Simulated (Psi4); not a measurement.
**BHOF2 (difluorohydroxyborane): MP3/def2-SVPD**

What is the vertical ionisation energy of BHOF2 (difluorohydroxyborane) at MP3/def2-SVPD? 

The calculation is run with Psi4 1.11.

## 1. The system as given

The species is BHOF2 (5 atoms), meant as a singlet with charge 0. As SMILES, `OB(F)F`. The coordinates come from a PBE0-D4/def2-TZVP relaxation.

Bond lengths: O1–B2 1.345 Å, B2–F3 1.317 Å, B2–F4 1.327 Å, O1–H5 0.960 Å. Angles: O1–B2–F3 119.5°, O1–B2–F4 122.2°, F3–B2–F4 118.3°, B2–O1–H5 113.5°.

## 2. The energy at MP3/def2-SVPD

bf2ho.xyz

```xyz
5
BF2HO
O      0.038630     1.000750     0.174310
B      0.105760    -0.342460     0.137210
F      0.731030    -0.986880     1.100700
F     -0.439530    -1.051930    -0.843330
H     -0.435890     1.380520    -0.568880
```

job.py

```python
import psi4

psi4.set_memory('2200 MB')
psi4.set_num_threads(1)
psi4.core.set_output_file('bf2ho.out', False)

with open('bf2ho.xyz') as f:
    atoms = ''.join(f.readlines()[2:])
mol = psi4.geometry('0 1\n' + atoms + 'symmetry c1\nno_reorient\nno_com')

options = {'basis': 'def2-SVPD', 'reference': 'rhf', 'puream': True, 'e_convergence': 1e-09, 'd_convergence': 1e-08, 'scf_type': 'pk', 'num_frozen_docc': 4, 'mp_type': 'conv'}
psi4.set_options(options)

result = psi4.energy('mp3')
print('E =', round(result, 9))
```

Launch:

```console
python job.py
```

bf2ho.out (excerpt; [...] marks lines left out):

```text
[...]
  Running in c1 symmetry.
[...]
  Nuclear repulsion =  112.725598717264262
[...]
  Multiplicity = 1
[...]
  Nalpha       = 16
  Nbeta        = 16
[...]
    Number of basis functions: 97
[...]
   @RHF iter   1:  -298.86925358984649   -8.65837e-01   5.60764e-03 DIIS/ADIIS
[...]
   @RHF iter  11:  -298.97610964286673   -1.81899e-12   5.69312e-09 DIIS
[...]
    Orbital Energies [Eh]
    ---------------------
    Doubly Occupied:
       1A    -26.323953     2A    -26.316651     3A    -20.609056
       4A     -7.760641     5A     -1.632888     6A     -1.600293
       7A     -1.393426     8A     -0.836459     9A     -0.805834
      10A     -0.774097    11A     -0.732828    12A     -0.695284
      13A     -0.673386    14A     -0.662059    15A     -0.605749
      16A     -0.569636
[...]
  @RHF Final Energy:  -298.97610964286673
   => Energetics <=
    Nuclear Repulsion Energy =            112.7255987172642619
    One-Electron Energy =                -639.4189361560848965
    Two-Electron Energy =                 227.7172277959539599
    Total Energy =                       -298.9761096428667315
[...]
 Multipole Moments:
 ------------------------------------------------------------------------------------
     Multipole            Electronic (a.u.)      Nuclear  (a.u.)        Total (a.u.)
 ------------------------------------------------------------------------------------
 L = 1.  Multiply by 2.5417464519 to convert [e a0] to [Debye]
 Dipole X            :         -6.0736615            5.7172719           -0.3563896
 Dipole Y            :         20.6928613          -20.1729587            0.5199027
 Dipole Z            :         -7.7661007            7.2338338           -0.5322669
 Magnitude           :                                                    0.8249972
[...]
	SCS-MP2 Total Energy (a.u.)        :  -299.61001294377832
	SOS-MP2 Total Energy (a.u.)        :  -299.59709384460979
[...]
	SOS-PI-MP2 Total Energy (a.u.)     :  -299.64486186012851
[...]
	MP2 Total Energy (a.u.)            :  -299.63585114211543
[...]
	SCS-MP3 Total Energy (a.u.)        :  -299.61000209334696
[...]
	MP3 Total Energy (a.u.)            :  -299.63580774039002
[...]
```

On the terminal:

```text
E = -299.63580774
```

Wall time 6.3 s (1 thread of AMD EPYC 9B45 (Zen 5), shared host); peak memory 0.82 GiB.

## 3. The doublet cation at the same level

input.inp

```
memory 2.2 GB

molecule system {
  1 2
  O      0.038630     1.000750     0.174310
  B      0.105760    -0.342460     0.137210
  F      0.731030    -0.986880     1.100700
  F     -0.439530    -1.051930    -0.843330
  H     -0.435890     1.380520    -0.568880
  symmetry c1
  no_reorient
  no_com
}

set basis def2-SVPD
set reference uhf
set puream true
set e_convergence 1e-09
set d_convergence 1e-08
set scf_type pk
set num_frozen_docc 4
set maxiter 100
set mp_type conv

energy('mp3')
```

Launch:

```console
psi4 -i input.inp -o input.out -n 1
```

input.out (excerpt; [...] marks lines left out):

```text
[...]
  Running in c1 symmetry.
[...]
  Nuclear repulsion =  112.725598717264262
[...]
  Multiplicity = 2
[...]
  Nalpha       = 16
  Nbeta        = 15
[...]
    Number of basis functions: 97
[...]
   @UHF iter   1:  -298.39656627271211   -3.93150e-01   4.80778e-03 DIIS/ADIIS
[...]
   @UHF iter  15:  -298.50739044088061   -4.49063e-12   8.75669e-09 DIIS
[...]
   @S^2 Observed:                7.561855803E-01
[...]
  @UHF Final Energy:  -298.50739044088061
   => Energetics <=
    Nuclear Repulsion Energy =            112.7255987172642619
    One-Electron Energy =                -629.2098390691060104
    Two-Electron Energy =                 217.9768499109611355
    Total Energy =                       -298.5073904408806129
  UHF NO Occupations:
  HONO-2 :   14  A 1.9995103
  HONO-1 :   15  A 1.9980901
[...]
 Multipole Moments:
 ------------------------------------------------------------------------------------
     Multipole            Electronic (a.u.)      Nuclear  (a.u.)        Total (a.u.)
 ------------------------------------------------------------------------------------
 L = 1.  Multiply by 2.5417464519 to convert [e a0] to [Debye]
 Dipole X            :         -6.0538556            5.7172719           -0.3365837
 Dipole Y            :         21.8565533          -20.1729587            1.6835946
 Dipole Z            :         -7.6049374            7.2338338           -0.3711036
 Magnitude           :                                                    1.7565584
[...]
	SCS-MP2 Total Energy (a.u.)        :  -299.09191652426694
	SOS-MP2 Total Energy (a.u.)        :  -299.08101126330882
[...]
	SOS-PI-MP2 Total Energy (a.u.)     :  -299.12513594195718
[...]
	MP2 Total Energy (a.u.)            :  -299.11372704618316
[...]
	SCS-MP3 Total Energy (a.u.)        :  -299.09372460170562
[...]
	MP3 Total Energy (a.u.)            :  -299.12095935593794
[...]
```

It took 13 s on 1 thread of AMD EPYC 9B45 (Zen 5), shared host; peak memory 0.88 GiB.

## 4. Outcome

At MP3/def2-SVPD, 4 core orbitals frozen:

| quantity | value |
| --- | --- |
| singlet BHOF2: total energy | -299.63581 Eh |
| singlet BHOF2: HOMO energy (Hartree–Fock orbitals) | -15.50 eV |
| singlet BHOF2: LUMO energy (Hartree–Fock orbitals) | 1.64 eV |
| singlet BHOF2: HOMO–LUMO gap (Hartree–Fock orbitals) | 17.14 eV |
| singlet BHOF2: correlation energy (4 core orbitals frozen) | -659.7 mEh |
| doublet cation: total energy | -299.12096 Eh |
| doublet cation: HOMO energy (Hartree–Fock orbitals) (highest over α and β) | -24.53 eV |
| doublet cation: LUMO energy (Hartree–Fock orbitals) (lowest over α and β) | -10.67 eV |
| doublet cation: correlation energy (4 core orbitals frozen) | -613.6 mEh |
| doublet cation: ⟨S²⟩ of the reference determinant | 0.756 |
| vertical ionisation energy (to the doublet cation) | 14.010 eV |

In words: Removing an electron at fixed nuclei costs 14.01 eV (1352 kJ/mol).
